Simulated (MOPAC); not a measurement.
# MNDOD run of C2H8OSi2 (SMILES O[SiH2]/C=C/[SiH3])

What is the adiabatic ionisation energy of C2H8OSi2 at MNDOD? 

Program for the calculation: MOPAC 23.2.5.

3 further runs of the same task are left out: 3 set aside as unsound or not needed.

## (1) The structure to begin with

C2H8OSi2 has 13 atoms, charge 0, and is taken as a singlet. As SMILES, `O[SiH2]/C=C/[SiH3]`. All atoms were displaced at random from a relaxed shape. The run starts from this shape.

Bond lengths: O1–Si2 1.623 Å, Si2–C3 1.882 Å, C3–C4 1.359 Å, C4–Si5 1.876 Å, O1–H6 0.958 Å, Si2–H7 1.500 Å, Si2–H8 1.510 Å, C3–H9 1.074 Å, C4–H10 1.088 Å, Si5–H11 1.480 Å, Si5–H12 1.491 Å, Si5–H13 1.469 Å. Some angles: O1–Si2–C3 112.3°, Si2–C3–C4 120.7°, C3–C4–Si5 122.7°, O1–Si2–H7 106.7°, O1–Si2–H8 111.7°, C3–Si2–H7 109.2°, C3–Si2–H8 108.4°, Si2–O1–H6 116.9°, Si2–C3–H9 120.1°, C4–C3–H9 119.2°.

## (2) A structure relaxation at MNDOD

The input, calc.mop:

```
MULLIK GNORM=0.05 PRECISE DISP CYCLES=300 MNDOD AUX(PRECISION=9) THREADS=1
optimise of C2H8OSi2

O     -2.379293    -0.699255     1.151913
Si    -2.103183     0.283231    -0.109629
C     -0.269709     0.442942    -0.504432
C      0.664308    -0.139582     0.291954
Si     2.504132    -0.031394    -0.057024
H     -2.331129    -1.641461     0.986539
H     -2.646998     1.630556     0.264609
H     -2.819625    -0.187947    -1.352919
H      0.048739     0.979995    -1.377754
H      0.334605    -0.684410     1.173582
H      3.054713    -1.395872    -0.212502
H      3.214675     0.634043     1.072832
H      2.688969     0.752195    -1.285845
```

The run is started by

```sh
$ mopac calc.mop
```

calc.out:

```text
MOPAC v23.2.5
MNDOD CALCULATION RESULTS
[...]
 *  GNORM      - EXIT WHEN GRADIENT NORM DROPS BELOW 0.050
[...]
           Empirical Formula: C2 H8 O Si2  =    13 atoms
      MOLECULAR POINT GROUP   :   C1
[...]
 CYCLE:     1 TIME:   0.008 TIME LEFT:  2.00D  GRAD.:   177.179 HEAT: -48.39011
[...]
 CYCLE:    82 TIME:   0.008 TIME LEFT:  2.00D  GRAD.:     0.035 HEAT: -62.86203
[...]
     SCF FIELD WAS ACHIEVED
[...]
                              SUM =        -62.86203 KCAL/MOL = FINAL HEAT OF FORMATION
          TOTAL ENERGY            =       -865.34763 EV
          ELECTRONIC ENERGY       =      -2858.84130 EV
          CORE-CORE REPULSION     =       1993.49366 EV
          COSMO AREA              =        159.60 SQUARE ANGSTROMS
          COSMO VOLUME            =        155.61 CUBIC ANGSTROMS
          GRADIENT NORM           =          0.03517          =       0.00976 PER ATOM
          IONIZATION POTENTIAL    =         11.099478 EV
          HOMO LUMO ENERGIES (EV) =        -11.099  0.059
          NO. OF FILLED LEVELS    =         15
          MOLECULAR WEIGHT        =        104.2556         POINT GROUP:  C1
[...]
              NET ATOMIC CHARGES AND DIPOLE CONTRIBUTIONS
  ATOM NO.   TYPE          CHARGE      No. of ELECS.   s-Pop       p-Pop       d-Pop
    1          O          -0.487557        6.4876     1.74569     4.74187
    2         Si           1.047663        2.9523     0.95423     1.62787     0.37023
    3          C          -0.307248        4.3072     1.27671     3.03054
    4          C          -0.322603        4.3226     1.27569     3.04692
    5         Si           1.109937        2.8901     0.99125     1.68620     0.21261
    6          H           0.252960        0.7470     0.74704
    7          H          -0.273417        1.2734     1.27342
    8          H          -0.293530        1.2935     1.29353
    9          H           0.073440        0.9266     0.92656
   10          H           0.074398        0.9256     0.92560
   11          H          -0.292596        1.2926     1.29260
   12          H          -0.290533        1.2905     1.29053
[...]
 DIPOLE           X         Y         Z       TOTAL
 POINT-CHG.    -0.467    -1.105     0.070     1.202
 HYBRID        -0.030    -0.440    -0.153     0.467
 SUM           -0.497    -1.545    -0.083     1.625
[...]
 * JOB ENDED NORMALLY *
[...]
```

Run time: 0.68 s. Hardware: 1 thread of Arm Neoverse N1, shared host.

Steps, from the record of the run:

```
step  energy from the first frame kept (eV)  largest force (eV/Å)
   0                                 0.0000                5.4108
   4                                -0.5191                1.2605
   8                                -0.5786                0.4872
  12                                -0.6063                0.2291
  16                                -0.6168                0.1042
  20                                -0.6197                0.0432
  24                                -0.6215                0.0391
  28                                -0.6231                0.0504
  32                                -0.6259                0.0377
  36                                -0.6264                0.0251
  40                                -0.6268                0.0231
  44                                -0.6274                0.0082
  48                                -0.6275                0.0137
  52                                -0.6275                0.0029
  56                                -0.6275                0.0031
  60                                -0.6275                0.0064
  64                                -0.6275                0.0062
  68                                -0.6275                0.0019
  72                                -0.6275                0.0029
  76                                -0.6276                0.0026
  80                                -0.6275                0.0057
  81                                -0.6276                0.0006
```

After the run. Bond lengths: O1–Si2 1.708 Å, Si2–C3 1.863 Å, C3–C4 1.352 Å, C4–Si5 1.854 Å, O1–H6 0.943 Å, Si2–H7 1.415 Å, Si2–H8 1.420 Å, C3–H9 1.109 Å, C4–H10 1.107 Å, Si5–H11 1.414 Å, Si5–H12 1.413 Å, Si5–H13 1.413 Å. Some angles: O1–Si2–C3 114.5°, Si2–C3–C4 127.2°, C3–C4–Si5 124.9°, O1–Si2–H7 107.1°, O1–Si2–H8 110.8°, C3–Si2–H7 107.9°, C3–Si2–H8 107.1°, Si2–O1–H6 128.1°, Si2–C3–H9 113.0°, C4–C3–H9 119.8°.

## (3) The doublet cation: a geometry optimisation at MNDOD

The input, c2h8osi2.mop:

```
MNDOD GNORM=0.05 CYCLES=300 CHARGE=1 DISP UHF AUX(PRECISION=9) THREADS=1
job C2H8OSi2

O -2.523595 1 -0.735902 1 1.166717 1
Si -2.090032 1 0.293323 1 -0.125003 1
C -0.258678 1 0.392510 1 -0.453828 1
C 0.735253 1 -0.148942 1 0.286561 1
Si 2.544282 1 0.007438 1 -0.089730 1
H -2.741741 1 -1.652429 1 1.132531 1
H -2.544548 1 1.592370 1 0.205879 1
H -2.709836 1 -0.123423 1 -1.332768 1
H -0.012040 1 0.981878 1 -1.360063 1
H 0.506353 1 -0.735826 1 1.196727 1
H 3.100424 1 -1.282236 1 -0.252268 1
H 3.197459 1 0.647705 1 0.987543 1
H 2.758459 1 0.753218 1 -1.270293 1
```

The run is started by

```sh
$ mopac c2h8osi2.mop
```

c2h8osi2.out:

```text
MOPAC v23.2.5
MNDOD CALCULATION RESULTS
[...]
 *  GNORM      - EXIT WHEN GRADIENT NORM DROPS BELOW 0.050
[...]
           Empirical Formula: C2 H8 O Si2  =    13 atoms
      MOLECULAR POINT GROUP   :   C1
[...]
 CYCLE:     1 TIME:   0.031 TIME LEFT:  2.00D  GRAD.:   195.779 HEAT:  180.2005
[...]
 CYCLE:   126 TIME:   0.008 TIME LEFT:  2.00D  GRAD.:     0.093 HEAT:  156.5076
[...]
     SCF FIELD WAS ACHIEVED
[...]
                              SUM =        156.50758 KCAL/MOL = FINAL HEAT OF FORMATION
          TOTAL ENERGY            =       -855.83505 EV
          ELECTRONIC ENERGY       =      -2843.90465 EV
          CORE-CORE REPULSION     =       1988.06960 EV
          COSMO AREA              =        161.54 SQUARE ANGSTROMS
          COSMO VOLUME            =        158.76 CUBIC ANGSTROMS
          GRADIENT NORM           =          0.09348          =       0.02593 PER ATOM
          IONIZATION POTENTIAL    =         16.181702 EV
          ALPHA SOMO LUMO (EV)    =        -16.182 -6.865
          BETA  SOMO LUMO (EV)    =        -17.349 -7.715
          NO. OF ALPHA ELECTRONS  =         15
          NO. OF BETA  ELECTRONS  =         14
          MOLECULAR WEIGHT        =        104.2556         POINT GROUP:  C1
[...]
              NET ATOMIC CHARGES AND DIPOLE CONTRIBUTIONS
  ATOM NO.   TYPE          CHARGE      No. of ELECS.   s-Pop       p-Pop       d-Pop
    1          O          -0.496302        6.4963     1.73114     4.76517
    2         Si           1.136394        2.8636     0.95604     1.55169     0.35588
    3          C          -0.122015        4.1220     1.33571     2.78631
    4          C          -0.129456        4.1295     1.33620     2.79325
    5         Si           1.202497        2.7975     1.00835     1.60670     0.18245
    6          H           0.304116        0.6959     0.69588
    7          H          -0.239875        1.2399     1.23988
    8          H          -0.241861        1.2419     1.24186
    9          H           0.163478        0.8365     0.83652
   10          H           0.166093        0.8339     0.83391
   11          H          -0.243816        1.2438     1.24382
   12          H          -0.242509        1.2425     1.24251
[...]
 DIPOLE           X         Y         Z       TOTAL
 POINT-CHG.     0.738     0.542     0.226     0.943
 HYBRID        -0.294     0.156     0.288     0.440
 SUM            0.444     0.698     0.514     0.974
[...]
                    (S**2)  =    0.768113
[...]
 * JOB ENDED NORMALLY *
[...]
```

It took 1.6 s on 1 thread of Arm Neoverse N1, shared host.

Steps, from the record of the run:

```
step  energy from the first frame kept (eV)  largest force (eV/Å)
   0                                 0.0000                4.7289
   6                                -0.6413                0.4241
  12                                -0.6552                0.1892
  18                                -0.7028                1.3675
  24                                -0.8386                0.3109
  30                                -0.9231                0.2682
  36                                -1.0095                0.0909
  42                                -1.0214                0.0846
  48                                -1.0245                0.0628
  54                                -1.0262                0.0262
  60                                -1.0266                0.0242
  66                                -1.0269                0.0114
  72                                -1.0271                0.0092
  78                                -1.0271                0.0025
  84                                -1.0271                0.0021
  90                                -1.0272                0.0081
  96                                -1.0269                0.1144
 102                                -1.0274                0.0208
 108                                -1.0274                0.0011
 114                                -1.0275                0.0054
 120                                -1.0274                0.0089
 125                                -1.0274                0.0016
```

After the run. Bond lengths: O1–Si2 1.680 Å, Si2–C3 1.963 Å, C3–C4 1.379 Å, C4–Si5 1.956 Å, O1–H6 0.946 Å, Si2–H7 1.404 Å, Si2–H8 1.403 Å, C3–H9 1.109 Å, C4–H10 1.109 Å, Si5–H11 1.397 Å, Si5–H12 1.397 Å, Si5–H13 1.399 Å. Some angles: O1–Si2–C3 105.6°, Si2–C3–C4 127.2°, C3–C4–Si5 125.4°, O1–Si2–H7 115.9°, O1–Si2–H8 115.7°, C3–Si2–H7 101.3°, C3–Si2–H8 102.2°, Si2–O1–H6 133.2°, Si2–C3–H9 111.6°, C4–C3–H9 121.2°.

## (4) Results

Level: MNDOD.

| quantity | value |
| --- | --- |
| run 1, MNDOD: total energy at the end | -31.80094 Eh |
| run 1, MNDOD: dipole moment | 1.63 D |
| run 1, MNDOD: HOMO energy | -11.10 eV |
| run 1, MNDOD: LUMO energy | 0.06 eV |
| run 1, MNDOD: HOMO–LUMO gap | 11.16 eV |
| run 1, MNDOD: heat of formation | -62.9 kcal/mol |
| doublet cation: total energy at the end | -31.45136 Eh |
| doublet cation: HOMO energy (over α and β) | -16.18 eV |
| doublet cation: LUMO energy (over α and β) | -7.71 eV |
| doublet cation: heat of formation | 156.5 kcal/mol |
| doublet cation: ⟨S²⟩ | 0.768 |
| adiabatic ionisation energy (to the doublet cation, no zero-point term) | 9.513 eV |

What this shows: The adiabatic ionisation energy (to the doublet cation, no zero-point term) is 9.51 eV (219 kcal/mol). The optimisation (run 1, MNDOD) took 81 steps and changed the energy by -0.628 eV. Mulliken charges (run 1, MNDOD) run from -0.71 on O1 to +2.06 on Si5. The optimisation (doublet cation) took 125 steps and changed the energy by -1.027 eV.
